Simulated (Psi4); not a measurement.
# SiH2O2F2 (SMILES O[Si](O)(F)F): r2SCAN/def2-SVP, part 2 of 2

Psi4 1.11.

### Step 3. The distorted shape

Contents of f2h2o2si.xyz:

```xyz
7
F2H2O2Si
O     -0.911137     0.270272     0.976979
Si     0.200763    -0.191628    -0.090821
O      1.533063    -0.560128     0.733179
F     -0.271637    -1.436228    -0.947121
F      0.449863     0.958272    -1.149621
H     -1.829300     1.022300     0.602200
H      2.160763    -1.172028     0.348479
```

Contents of f2h2o2si.py:

```python
import psi4

psi4.set_memory('1600 MB')
psi4.set_num_threads(1)
psi4.core.set_output_file('run.log', False)

with open('f2h2o2si.xyz') as f:
    atoms = ''.join(f.readlines()[2:])
molecule = psi4.geometry('0 1\n' + atoms + 'symmetry c1\nno_reorient\nno_com')

psi4.set_options({
    'basis': 'def2-SVP',
    'reference': 'rks',
    'puream': True,
    'e_convergence': 1e-09,
    'd_convergence': 1e-08,
    'scf_type': 'pk',
    'dft_radial_points': 99,
    'dft_spherical_points': 590,
})

e, wfn = psi4.gradient("r2scan", return_wfn=True)
print('gradient / Eh bohr^-1')
print(e.np.round(6))
print(f'energy = {wfn.energy():.10f} Eh')
```

Launch:

```
$ python f2h2o2si.py
```

run.log:

```text
gradient() will perform analytic gradient computation.

   => Loading Basis Set <=

    Name: DEF2-SVP
    Role: ORBITAL
    Keyword: BASIS

         ---------------------------------------------------------
                                   SCF
                              RKS Reference
                        1 Threads,   1525 MiB Core
         ---------------------------------------------------------

  ==> Geometry <==

    Molecular point group: c1
    Full point group: C1

    Geometry (in Angstrom), charge = 0, multiplicity = 1:

       Center              X                  Y                   Z               Mass
    ------------   -----------------  -----------------  -----------------  -----------------
         O           -0.911137000000     0.270272000000     0.976979000000    15.994914619570
         SI           0.200763000000    -0.191628000000    -0.090821000000    27.976926534650
         O            1.533063000000    -0.560128000000     0.733179000000    15.994914619570
         F           -0.271637000000    -1.436228000000    -0.947121000000    18.998403162730
         F            0.449863000000     0.958272000000    -1.149621000000    18.998403162730
         H           -1.829300000000     1.022300000000     0.602200000000     1.007825032230
         H            2.160763000000    -1.172028000000     0.348479000000     1.007825032230

  Running in c1 symmetry.

  Rotational constants: A =      0.13681  B =      0.12650  C =      0.12023 [cm^-1]
  Rotational constants: A =   4101.39083  B =   3792.49166  C =   3604.43440 [MHz]
  Nuclear repulsion =  268.897854627139282

  Charge       = 0
  Multiplicity = 1
  Electrons    = 50
  Nalpha       = 25
  Nbeta        = 25

  ==> Algorithm <==

  SCF Algorithm Type is PK.
  DIIS enabled.
  MOM disabled.
  Fractional occupation disabled.
  Guess Type is SAD.
  Energy threshold   = 1.00e-09
  Density threshold  = 1.00e-08
  Integral threshold = 1.00e-12

  ==> Primary Basis <==

  Basis Set: DEF2-SVP
    Blend: DEF2-SVP
    Number of shells: 38
    Number of basis functions: 84
    Number of Cartesian functions: 89
    Spherical Harmonics?: true
    Max angular momentum: 2

  ==> DFT Potential <==

   => LibXC <=

    Version 7.1.2

   => Composite Functional: R2SCAN <=

    r2SCAN Meta-GGA XC Functional  (0.1021/acs.jpclett.0c02405)

    Deriv               =              1
    GGA                 =           TRUE
    Meta                =           TRUE

    Exchange Hybrid     =          FALSE
    MP2 Hybrid          =          FALSE

   => Exchange Functionals <=

    1.0000   XC_MGGA_X_R2SCAN

   => Correlation Functionals <=

    1.0000   XC_MGGA_C_R2SCAN

   => LibXC Density Thresholds  <==

    XC_MGGA_C_R2SCAN:  1.00E-15
    XC_MGGA_X_R2SCAN:  1.00E-11

   => Molecular Quadrature <=

    Radial Scheme          =       TREUTLER
    Pruning Scheme         =           NONE
    Nuclear Scheme         =       TREUTLER

    Blocking Scheme        =         OCTREE
    BS radius alpha        =              1
    Pruning alpha          =              1
    Radial Points          =             99
    Spherical Points       =            590
    Total Points           =         391102
    Total Blocks           =           2830
    Max Points             =            256
    Max Functions          =             81
    Weights Tolerance      =       1.00E-15

  ==> Integral Setup <==

  Using in-core PK algorithm.
   Calculation information:
      Number of atoms:                   7
      Number of AO shells:              38
      Number of primitives:             76
      Number of atomic orbitals:        89
      Number of basis functions:        84

      Integral cutoff                 1.00e-12
      Number of threads:                 1

  Performing in-core PK
  Using 12748470 doubles for integral storage.
  We computed 246217 shell quartets total.
  Whereas there are 274911 unique shell quartets.

  ==> DiskJK: Disk-Based J/K Matrices <==

    J tasked:                  Yes
    K tasked:                   No
    wK tasked:                  No
    Memory [MiB]:              379
    Schwarz Cutoff:          1E-12

  Cached 33.4% of DFT collocation blocks in 0.569 [GiB].

  Minimum eigenvalue in the overlap matrix is 2.6027177730E-02.
  Reciprocal condition number of the overlap matrix is 6.5189401915E-03.
    Using symmetric orthogonalization.

  ==> Pre-Iterations <==

  SCF Guess: Superposition of Atomic Densities via on-the-fly atomic UHF (no occupation information).

   -------------------------
    Irrep   Nso     Nmo
   -------------------------
     A         84      84
   -------------------------
    Total      84      84
   -------------------------

  ==> Iterations <==

                        Total Energy        Delta E     RMS |[F,P]|

   @RKS iter SAD:  -639.90384963822567   -6.39904e+02   0.00000e+00
   @RKS iter   1:  -640.10560432398665   -2.01755e-01   1.17132e-02 ADIIS/DIIS
   @RKS iter   2:  -639.37319441566399    7.32410e-01   1.94134e-02 ADIIS/DIIS
   @RKS iter   3:  -640.44599051456487   -1.07280e+00   2.42255e-03 ADIIS/DIIS
   @RKS iter   4:  -640.45858241895723   -1.25919e-02   1.02584e-03 ADIIS/DIIS
   @RKS iter   5:  -640.46098125066533   -2.39883e-03   1.69288e-04 ADIIS/DIIS
   @RKS iter   6:  -640.46104245939648   -6.12087e-05   8.82206e-05 DIIS
   @RKS iter   7:  -640.46106295393952   -2.04945e-05   2.06012e-05 DIIS
   @RKS iter   8:  -640.46106409919332   -1.14525e-06   3.30805e-06 DIIS
   @RKS iter   9:  -640.46106414004441   -4.08511e-08   5.44844e-07 DIIS
   @RKS iter  10:  -640.46106414068640   -6.41990e-10   2.54824e-07 DIIS
   @RKS iter  11:  -640.46106414083420   -1.47793e-10   4.03125e-08 DIIS
   @RKS iter  12:  -640.46106414083840   -4.20641e-12   4.95339e-09 DIIS
  Energy and wave function converged.

  ==> Post-Iterations <==

   Electrons on quadrature grid:
      Ntotal   =   50.0000016922 ; deviation = 1.692e-06

    Orbital Energies [Eh]
    ---------------------

    Doubly Occupied:

       1A    -65.922366     2A    -24.487450     3A    -24.486832
       4A    -18.989167     5A    -18.978935     6A     -5.300202
       7A     -3.646447     8A     -3.646370     9A     -3.644176
      10A     -1.143512    11A     -1.121399    12A     -0.978389
      13A     -0.931577    14A     -0.549450    15A     -0.487566
      16A     -0.461200    17A     -0.449327    18A     -0.415813
      19A     -0.407939    20A     -0.390083    21A     -0.375579
      22A     -0.344034    23A     -0.327972    24A     -0.313259
      25A     -0.300847

    Virtual:

      26A     -0.057163    27A      0.047199    28A      0.104250
      29A      0.139545    30A      0.157821    31A      0.181101
      32A      0.278668    33A      0.403374    34A      0.409670
      35A      0.446907    36A      0.471043    37A      0.539188
      38A      0.543087    39A      0.666570    40A      0.803959
      41A      0.820422    42A      0.830464    43A      0.924625
      44A      0.982905    45A      0.990408    46A      1.011811
      47A      1.101937    48A      1.136657    49A      1.176600
      50A      1.201206    51A      1.211349    52A      1.236170
      53A      1.265576    54A      1.333661    55A      1.402691
      56A      1.462996    57A      1.482422    58A      1.490279
      59A      1.597760    60A      1.671966    61A      1.717122
      62A      1.795981    63A      1.817224    64A      2.256535
      65A      2.652820    66A      2.690132    67A      2.720107
      68A      2.730199    69A      2.877759    70A      2.947770
      71A      3.026630    72A      3.038870    73A      3.043487
      74A      3.066674    75A      3.071482    76A      3.103342
      77A      3.165778    78A      3.246656    79A      3.261369
      80A      3.302072    81A      3.393245    82A      3.559787
      83A      3.629692    84A      3.735204

    Final Occupation by Irrep:
              A
    DOCC [    25 ]
    NA   [    25 ]
    NB   [    25 ]

  @RKS Final Energy:  -640.46106414083840

   => Energetics <=

    Nuclear Repulsion Energy =            268.8978546271392815
    One-Electron Energy =               -1424.1360786420425484
    Two-Electron Energy =                 574.5314893103412714
    DFT Exchange-Correlation Energy =     -59.7543294362765138
    Empirical Dispersion Energy =           0.0000000000000000
    VV10 Nonlocal Energy =                  0.0000000000000000
    Total Energy =                       -640.4610641408384026

Computation Completed

Properties will be evaluated at   0.000000,   0.000000,   0.000000 [a0]

Properties computed using the SCF density matrix

 Multipole Moments:

 ------------------------------------------------------------------------------------
     Multipole            Electronic (a.u.)      Nuclear  (a.u.)        Total (a.u.)
 ------------------------------------------------------------------------------------

 L = 1.  Multiply by 2.5417464519 to convert [e a0] to [Debye]
 Dipole X            :        -18.5083550           18.3711369           -0.1372180
 Dipole Y            :         17.9538654          -17.8635282            0.0903372
 Dipole Z            :         10.2693188          -10.4128237           -0.1435049
 Magnitude           :                                                    0.2181359

 ------------------------------------------------------------------------------------

	total time  =         17 seconds =       0.28 minutes

         ------------------------------------------------------------
                                   SCF GRAD
         ------------------------------------------------------------

  ==> Geometry <==

    Molecular point group: c1
    Full point group: C1

    Geometry (in Angstrom), charge = 0, multiplicity = 1:

       Center              X                  Y                   Z               Mass
    ------------   -----------------  -----------------  -----------------  -----------------
         O           -0.911137000000     0.270272000000     0.976979000000    15.994914619570
         SI           0.200763000000    -0.191628000000    -0.090821000000    27.976926534650
         O            1.533063000000    -0.560128000000     0.733179000000    15.994914619570
         F           -0.271637000000    -1.436228000000    -0.947121000000    18.998403162730
         F            0.449863000000     0.958272000000    -1.149621000000    18.998403162730
         H           -1.829300000000     1.022300000000     0.602200000000     1.007825032230
         H            2.160763000000    -1.172028000000     0.348479000000     1.007825032230

  Nuclear repulsion =  268.897854627139282

  ==> Basis Set <==

  Basis Set: DEF2-SVP
    Blend: DEF2-SVP
    Number of shells: 38
    Number of basis functions: 84
    Number of Cartesian functions: 89
    Spherical Harmonics?: true
    Max angular momentum: 2

  ==> DirectJKGrad: Integral-Direct SCF Gradients <==

    Gradient:                    1
    J tasked:                  Yes
    K tasked:                   No
    wK tasked:                  No
    Integrals threads:           1
    Schwarz Cutoff:          1E-12

  ==> DFT Potential <==

   => LibXC <=

    Version 7.1.2

   => Composite Functional: R2SCAN <=

    r2SCAN Meta-GGA XC Functional  (0.1021/acs.jpclett.0c02405)

    Deriv               =              1
    GGA                 =           TRUE
    Meta                =           TRUE

    Exchange Hybrid     =          FALSE
    MP2 Hybrid          =          FALSE

   => Exchange Functionals <=

    1.0000   XC_MGGA_X_R2SCAN

   => Correlation Functionals <=

    1.0000   XC_MGGA_C_R2SCAN

   => LibXC Density Thresholds  <==

    XC_MGGA_C_R2SCAN:  1.00E-15
    XC_MGGA_X_R2SCAN:  1.00E-11

   => Molecular Quadrature <=

    Radial Scheme          =       TREUTLER
    Pruning Scheme         =           NONE
    Nuclear Scheme         =       TREUTLER

    Blocking Scheme        =         OCTREE
    BS radius alpha        =              1
    Pruning alpha          =              1
    Radial Points          =             99
    Spherical Points       =            590
    Total Points           =         391102
    Total Blocks           =           2830
    Max Points             =            256
    Max Functions          =             81
    Weights Tolerance      =       1.00E-15

  -Total Gradient:
     Atom            X                  Y                   Z
    ------   -----------------  -----------------  -----------------
       1        0.099674606893    -0.074765349561     0.016320109335
       2        0.002386999509    -0.003930931809    -0.006493874764
       3       -0.008440417717    -0.000300890791    -0.009434574625
       4        0.005761524356     0.018135011060     0.012784268062
       5       -0.004491889208    -0.016156972540     0.016157869260
       6       -0.091310671255     0.073053847281    -0.031226708593
       7       -0.003599944252     0.003959540027     0.001933543283

	total time  =          3 seconds =       0.05 minutes
```

On the terminal:

```text
gradient / Eh bohr^-1
[[ 0.099675 -0.074765  0.01632 ]
 [ 0.002387 -0.003931 -0.006494]
 [-0.00844  -0.000301 -0.009435]
 [ 0.005762  0.018135  0.012784]
 [-0.004492 -0.016157  0.016158]
 [-0.091311  0.073054 -0.031227]
 [-0.0036    0.00396   0.001934]]
energy = -640.4610641408 Eh
```

It took 20 s on 1 thread of AMD EPYC 9R45 (Zen 5), shared host; peak memory 0.91 GiB.

### Step 4. Summary of results

What follows sums up all 2 parts.

Level: r2SCAN/def2-SVP.

| quantity | value |
| --- | --- |
| first shape: total energy | -640.50473 Eh |
| first shape: dipole moment | 0.31 D |
| first shape: HOMO energy | -8.46 eV |
| first shape: LUMO energy | 0.64 eV |
| first shape: HOMO–LUMO gap | 9.09 eV |
| first shape: largest force on an atom | 1.132 eV/Å |
| distorted shape: total energy | -640.46106 Eh |
| distorted shape: dipole moment | 0.55 D |
| distorted shape: HOMO energy | -8.19 eV |
| distorted shape: LUMO energy | -1.56 eV |
| distorted shape: HOMO–LUMO gap | 6.63 eV |
| distorted shape: largest force on an atom | 6.462 eV/Å |
| energy change with the O1–H6 bond stretched from 0.957 to 1.245 Å | 1.188 eV |

With the O1–H6 bond stretched from 0.957 to 1.245 Å the energy rises by 1.19 eV (27 kcal/mol). The first shape isn't relaxed at this level, so the change isn't measured from a minimum. The largest force (first shape) is 1.13 eV/Å: the shape isn't a stationary point for this species at this level.
